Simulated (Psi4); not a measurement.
# One shape, several levels: triplet C3H3BN2

Aim: a comparison of 4 runs (U-wB97X/def2-SVP, UB3LYP/def2-SVP, UBHLYP/def2-SVP, UCAM-B3LYP/def2-SVP) of triplet C3H3BN2. 

The results are computed with Psi4 1.11.

1 further run of the same task is left out (set aside as unsound or not needed).

## (1) Starting point

C3H3BN2 has 9 atoms, charge 0, and is taken as a triplet. SMILES of the parent species: `CB(C#N)C#N`. The coordinates come from a PBE0-D4/def2-TZVP relaxation. That shape belongs to the parent species and isn't relaxed for this state.

Bond lengths: C1–B2 1.544 Å, B2–C3 1.532 Å, C3–N4 1.152 Å, B2–C5 1.532 Å, C5–N6 1.152 Å, C1–H7 1.102 Å, C1–H8 1.090 Å, C1–H9 1.090 Å. Some angles: C1–B2–C3 121.5°, C1–B2–C5 121.5°, C3–B2–C5 116.9°, B2–C3–N4 178.2°, B2–C5–N6 178.3°, B2–C1–H7 105.6°, B2–C1–H8 113.4°, B2–C1–H9 113.5°, H7–C1–H8 106.3°, H7–C1–H9 106.4°.

## (2) Energy and forces at U-wB97X/def2-SVP (run 1)

Input file calc.py:

```python
import psi4

psi4.set_memory('1600 MB')
psi4.set_num_threads(1)
psi4.set_output_file('run.log', False)

geom = psi4.geometry("""
0 3
C
B 1 1.543805
C 2 1.532161 1 121.49605
N 3 1.152495 1 148.87522 2 179.59134
C 2 1.53219 3 116.92945 1 -177.6521
N 5 1.152443 3 150.20095 4 -0.07267
H 1 1.102488 2 105.56549 3 -88.48014
H 1 1.090324 7 106.29148 2 -120.78062
H 1 1.090259 8 110.99533 7 115.26109
symmetry c1
no_reorient
no_com
""")

psi4.set_options({
    'basis': 'def2-SVP',
    'reference': 'uks',
    'puream': True,
    'e_convergence': 1e-09,
    'd_convergence': 1e-08,
    'scf_type': 'pk',
    'dft_radial_points': 99,
    'dft_spherical_points': 590,
    'maxiter': 100,
})

energy_value, wavefunction = psi4.gradient('WB97X', return_wfn=True)
psi4.oeprop(wavefunction, 'MULLIKEN_CHARGES', 'LOWDIN_CHARGES', 'DIPOLE')
print('gradient / Eh bohr^-1')
print(energy_value.np.round(6))
print(f'energy = {wavefunction.energy():.10f} Eh')
```

Launch:

```
python calc.py
```

run.log:

```text
[...]
  Running in c1 symmetry.
[...]
  Nuclear repulsion =  159.292896771259535
[...]
  Multiplicity = 3
[...]
  Nalpha       = 21
  Nbeta        = 19
[...]
    Number of basis functions: 99
[...]
   @UKS iter   1:  -249.84648623358413   -1.14329e+00   4.88757e-03 ADIIS/DIIS
[...]
   @UKS iter  40:  -250.00501645804488   -1.89573e-11   8.19970e-09 DIIS
[...]
   @S^2 Observed:                2.045819582E+00
[...]
  @UKS Final Energy:  -250.00501645804488
   => Energetics <=
    Nuclear Repulsion Energy =            159.2928967712595352
    One-Electron Energy =                -650.7676449979995823
    Two-Electron Energy =                 265.9136338199430725
    DFT Exchange-Correlation Energy =     -24.4439020512478962
    Empirical Dispersion Energy =           0.0000000000000000
    VV10 Nonlocal Energy =                  0.0000000000000000
    Total Energy =                       -250.0050164580449064
[...]
  -Total Gradient:
     Atom            X                  Y                   Z
    ------   -----------------  -----------------  -----------------
       1       -0.012330687259     0.000418476533     0.011494190677
       2        0.004381764312    -0.000158795071     0.001364504606
       3       -0.001022859254    -0.108760103683     0.035750729369
       4        0.000454636250     0.087921389929    -0.048336434541
       5        0.003627480404     0.108813455637     0.035928212225
       6       -0.003281377657    -0.087936365562    -0.048484611290
       7       -0.001745714677    -0.000019659937     0.005715363356
       8        0.005074862749     0.003177646511     0.003289377692
       9        0.004843748957    -0.003455258973     0.003295901730
[...]
 Multipole Moments:
 ------------------------------------------------------------------------------------
     Multipole            Electronic (a.u.)      Nuclear  (a.u.)        Total (a.u.)
 ------------------------------------------------------------------------------------
 L = 1.  Multiply by 2.5417464519 to convert [e a0] to [Debye]
 Dipole X            :         -0.0995425            0.1216537            0.0221112
 Dipole Y            :          0.0030207           -0.0040749           -0.0010542
 Dipole Z            :          5.8918087           -6.2321073           -0.3402986
 Magnitude           :                                                    0.3410178
[...]
  Mulliken Charges: (a.u.)
   Center  Symbol    Alpha    Beta     Spin     Total
       1     C     3.00809  3.04960 -0.04151 -0.05769
       2     B     2.97065  2.33251  0.63814 -0.30316
       3     C     3.01462  2.95482  0.05980  0.03056
       4     N     3.77598  3.15665  0.61934  0.06737
       5     C     3.01457  2.95490  0.05968  0.03053
       6     N     3.77599  3.15665  0.61935  0.06736
       7     H     0.48510  0.45308  0.03202  0.06183
       8     H     0.47755  0.47084  0.00671  0.05161
       9     H     0.47744  0.47096  0.00648  0.05159
   Total alpha = 21.00000, Total beta = 19.00000, Total charge = -0.00000
[...]
```

On the terminal:

```text
gradient / Eh bohr^-1
[[-1.23310e-02  4.18000e-04  1.14940e-02]
 [ 4.38200e-03 -1.59000e-04  1.36500e-03]
 [-1.02300e-03 -1.08760e-01  3.57510e-02]
 [ 4.55000e-04  8.79210e-02 -4.83360e-02]
 [ 3.62700e-03  1.08813e-01  3.59280e-02]
 [-3.28100e-03 -8.79360e-02 -4.84850e-02]
 [-1.74600e-03 -2.00000e-05  5.71500e-03]
 [ 5.07500e-03  3.17800e-03  3.28900e-03]
 [ 4.84400e-03 -3.45500e-03  3.29600e-03]]
energy = -250.0050164580 Eh
```

It took 91 s on 1 thread of AMD EPYC 9R45 (Zen 5), shared host; peak memory 0.88 GiB.

## (3) Energy and forces at UB3LYP/def2-SVP (run 2)

Input file c3h3bn2.py:

```python
import psi4

psi4.set_memory(1600000000)
psi4.set_num_threads(1)
psi4.set_output_file('psi4.out', False)

molecule = psi4.geometry("""
0 3
C     -0.74455209    -1.09774191     1.86175818
B      0.30519077     0.29933262    -0.47432126
C      1.56469323    -1.13194595    -2.65336445
N      2.50842246    -2.26483676    -4.25623015
C      0.04195192     3.16774790    -0.76817367
N     -0.17914604     5.32846075    -0.92709964
H     -2.70967829    -1.59436193     1.37987802
H      0.22053104    -2.87484035     2.25652197
H     -0.84036121     0.08088028     3.54890566
units au
symmetry c1
""")

options = {'basis': 'def2-SVP', 'reference': 'uks', 'puream': True, 'e_convergence': 1e-09, 'd_convergence': 1e-08, 'scf_type': 'pk', 'dft_radial_points': 99, 'dft_spherical_points': 590, 'maxiter': 100}
psi4.set_options(options)

result, w = psi4.gradient("b3lyp", return_wfn=True)
psi4.oeprop(w, "LOWDIN_CHARGES", "DIPOLE", "QUADRUPOLE", title="B3LYP")
print('gradient / Eh bohr^-1')
print(result.np.round(6))
print(f'energy = {w.energy():.10f} Eh')
for k, v in sorted(psi4.core.scalar_variables().items()):
    print(f'{k:45s} {v:18.10f}')
```

Launch:

```
python c3h3bn2.py
```

psi4.out, shortened:

```text
[...]
  Running in c1 symmetry.
[...]
  Nuclear repulsion =  159.292905466644982
[...]
  Multiplicity = 3
[...]
  Nalpha       = 21
  Nbeta        = 19
[...]
    Number of basis functions: 99
[...]
   @UKS iter   1:  -249.77201241402668   -5.54158e-01   7.64766e-03 DIIS/ADIIS
[...]
   @UKS iter  35:  -250.10459899681055    1.15961e-11   7.30328e-09 DIIS
[...]
   @S^2 Observed:                2.022368973E+00
[...]
  @UKS Final Energy:  -250.10459899681055
   => Energetics <=
    Nuclear Repulsion Energy =            159.2929054666449815
    One-Electron Energy =                -651.0008731093234928
    Two-Electron Energy =                 269.9950277984589206
    DFT Exchange-Correlation Energy =     -28.3916591525909325
    Empirical Dispersion Energy =           0.0000000000000000
    VV10 Nonlocal Energy =                  0.0000000000000000
    Total Energy =                       -250.1045989968105232
[...]
  -Total Gradient:
     Atom            X                  Y                   Z
    ------   -----------------  -----------------  -----------------
       1        0.013680004564     0.006344442224    -0.003049094413
       2       -0.005661226457    -0.002912133178     0.001947216167
       3        0.047439904565    -0.077051801184    -0.075347290866
       4       -0.045661724814     0.058054318333     0.076685433406
       5       -0.020751834390     0.115666658838     0.009069283596
       6        0.012276010602    -0.105753738583     0.004928168765
       7        0.004839663880     0.003267534458    -0.003665723005
       8       -0.004295145044     0.004495029093    -0.003849447856
       9       -0.001866100549    -0.002112384944    -0.006714258244
[...]
 Multipole Moments:
 ------------------------------------------------------------------------------------
[...]
```

Standard output:

```text
gradient / Eh bohr^-1
[[ 0.01368   0.006344 -0.003049]
 [-0.005661 -0.002912  0.001947]
 [ 0.04744  -0.077052 -0.075347]
 [-0.045662  0.058054  0.076685]
 [-0.020752  0.115667  0.009069]
 [ 0.012276 -0.105754  0.004928]
 [ 0.00484   0.003268 -0.003666]
 [-0.004295  0.004495 -0.003849]
 [-0.001866 -0.002112 -0.006714]]
energy = -250.1045989968 Eh
CURRENT ENERGY                                   -250.1045989968
CURRENT REFERENCE ENERGY                         -250.1045989968
DD SOLVATION ENERGY                                 0.0000000000
DFT FUNCTIONAL TOTAL ENERGY                      -250.1045989968
DFT TOTAL ENERGY                                 -250.1045989968
DFT VV10 ENERGY                                     0.0000000000
DFT XC ENERGY                                     -28.3916591526
GRID ELECTRONS ALPHA                               20.9999995518
GRID ELECTRONS BETA                                18.9999999732
GRID ELECTRONS TOTAL                               39.9999995251
NUCLEAR REPULSION ENERGY                          159.2929054666
ONE-ELECTRON ENERGY                              -651.0008731093
PCM POLARIZATION ENERGY                             0.0000000000
PE ENERGY                                           0.0000000000
SCF ITERATION ENERGY                             -250.1045989968
SCF ITERATIONS                                     35.0000000000
SCF TOTAL ENERGY                                 -250.1045989968
TWO-ELECTRON ENERGY                               269.9950277985
XC GRID RADIAL POINTS                              99.0000000000
XC GRID SPHERICAL POINTS                          590.0000000000
XC GRID TOTAL POINTS                           496763.0000000000
```

Run time: 60 s. Hardware: 1 thread of AMD EPYC 9R45 (Zen 5), shared host; peak memory 0.79 GiB.

Run 3 isn't shown in full; the table further down has it.

## (4) Energy and gradient at UCAM-B3LYP/def2-SVP (run 4)

Input file job.py:

```python
import psi4

psi4.set_memory('1600 MB')
psi4.set_num_threads(1)
psi4.set_output_file('output.dat', False)

m = psi4.geometry("""
0 3
C
B 1 1.543805
C 2 1.532161 1 121.49605
N 3 1.152495 1 148.87522 2 179.59134
C 2 1.53219 3 116.92945 1 -177.6521
N 5 1.152443 3 150.20095 4 -0.07267
H 1 1.102488 2 105.56549 3 -88.48014
H 1 1.090324 7 106.29148 2 -120.78062
H 1 1.090259 8 110.99533 7 115.26109
symmetry c1
""")

psi4.set_options({
    'reference': 'uks',
    'puream': True,
    'e_convergence': 1e-09,
    'd_convergence': 1e-08,
    'scf_type': 'pk',
    'dft_radial_points': 99,
    'dft_spherical_points': 590,
    'maxiter': 100,
})

result, w = psi4.gradient('cam-b3lyp/def2-SVP', return_wfn=True)
psi4.oeprop(w, 'MULLIKEN_CHARGES', 'WIBERG_LOWDIN_INDICES', 'LOWDIN_CHARGES')
print('gradient / Eh bohr^-1')
print(result.np.round(6))
print(f'energy = {w.energy():.10f} Eh')
```

Launch:

```
python job.py
```

output.dat, shortened:

```text
[...]
  Running in c1 symmetry.
[...]
  Nuclear repulsion =  159.292896771259535
[...]
  Multiplicity = 3
[...]
  Nalpha       = 21
  Nbeta        = 19
[...]
    Number of basis functions: 99
[...]
   @UKS iter   1:  -249.72864020610641   -9.10728e-01   6.07651e-03 ADIIS/DIIS
[...]
   @UKS iter  43:  -249.95065420460216   -6.15046e-11   6.98063e-09 DIIS
[...]
   @S^2 Observed:                2.036940670E+00
[...]
  @UKS Final Energy:  -249.95065420460216
   => Energetics <=
    Nuclear Repulsion Energy =            159.2928967712595352
    One-Electron Energy =                -650.8859531184781417
    Two-Electron Energy =                 267.0945636979211599
    DFT Exchange-Correlation Energy =     -25.4521615553046843
    Empirical Dispersion Energy =           0.0000000000000000
    VV10 Nonlocal Energy =                  0.0000000000000000
    Total Energy =                       -249.9506542046021593
[...]
 Multipole Moments:
[...]
  -Total Gradient:
     Atom            X                  Y                   Z
    ------   -----------------  -----------------  -----------------
       1       -0.011848641153     0.000404475341     0.009228435377
       2        0.003563908571    -0.000131847244    -0.002543533908
       3       -0.000669980798    -0.105350124085     0.036696312452
       4        0.000404972842     0.084425751574    -0.046155234001
       5        0.003835955477     0.105360437345     0.036851693964
       6       -0.003183370742    -0.084420084493    -0.046285415602
       7       -0.001675733342    -0.000021526474     0.005735088649
       8        0.004895000025     0.002919858143     0.003231823966
       9        0.004676560670    -0.003186936578     0.003236847271
[...]
  Mulliken Charges: (a.u.)
   Center  Symbol    Alpha    Beta     Spin     Total
       1     C     2.96940  3.02416 -0.05475  0.00644
       2     B     3.00741  2.34492  0.66249 -0.35233
       3     C     3.01433  2.95614  0.05819  0.02954
       4     N     3.76616  3.15196  0.61419  0.08188
       5     C     3.01426  2.95626  0.05801  0.02948
       6     N     3.76612  3.15201  0.61411  0.08186
       7     H     0.49304  0.45917  0.03387  0.04779
       8     H     0.48470  0.47763  0.00707  0.03768
       9     H     0.48458  0.47776  0.00682  0.03766
   Total alpha = 21.00000, Total beta = 19.00000, Total charge = -0.00000
[...]
```

On the terminal:

```text
gradient / Eh bohr^-1
[[-1.1849e-02  4.0400e-04  9.2280e-03]
 [ 3.5640e-03 -1.3200e-04 -2.5440e-03]
 [-6.7000e-04 -1.0535e-01  3.6696e-02]
 [ 4.0500e-04  8.4426e-02 -4.6155e-02]
 [ 3.8360e-03  1.0536e-01  3.6852e-02]
 [-3.1830e-03 -8.4420e-02 -4.6285e-02]
 [-1.6760e-03 -2.2000e-05  5.7350e-03]
 [ 4.8950e-03  2.9200e-03  3.2320e-03]
 [ 4.6770e-03 -3.1870e-03  3.2370e-03]]
energy = -249.9506542046 Eh
```

Run time: 89 s. Hardware: 1 thread of AMD EPYC 9R45 (Zen 5), shared host; peak memory 0.89 GiB.

## (5) The series

```
run                level  energy (Eh)  dipole moment (D)  HOMO energy (eV)   ⟨S²⟩  wall time
  1     U-wB97X/def2-SVP  -250.005016               0.87             -7.68  2.046       91 s
  2      UB3LYP/def2-SVP  -250.104599               0.95             -5.40  2.022       60 s
  3      UBHLYP/def2-SVP  -249.938255               1.01             -6.49  2.059       97 s
  4  UCAM-B3LYP/def2-SVP  -249.950654               0.90             -6.75  2.037       89 s
```

## (6) Results

| quantity | value |
| --- | --- |
| run 4: total energy | -249.95065 Eh |
| run 4: dipole moment | 0.90 D |
| run 4: HOMO energy (highest over α and β) | -6.75 eV |
| run 4: ⟨S²⟩ | 2.037 |
| run 4: largest force on an atom | 5.743 eV/Å |

The dipole moment (its size) runs from 0.87 D (U-wB97X/def2-SVP) to 1.01 D (UBHLYP/def2-SVP). Totals of different functionals can't be ranked against each other. All runs together took 5.6 min, the longest 97 s.
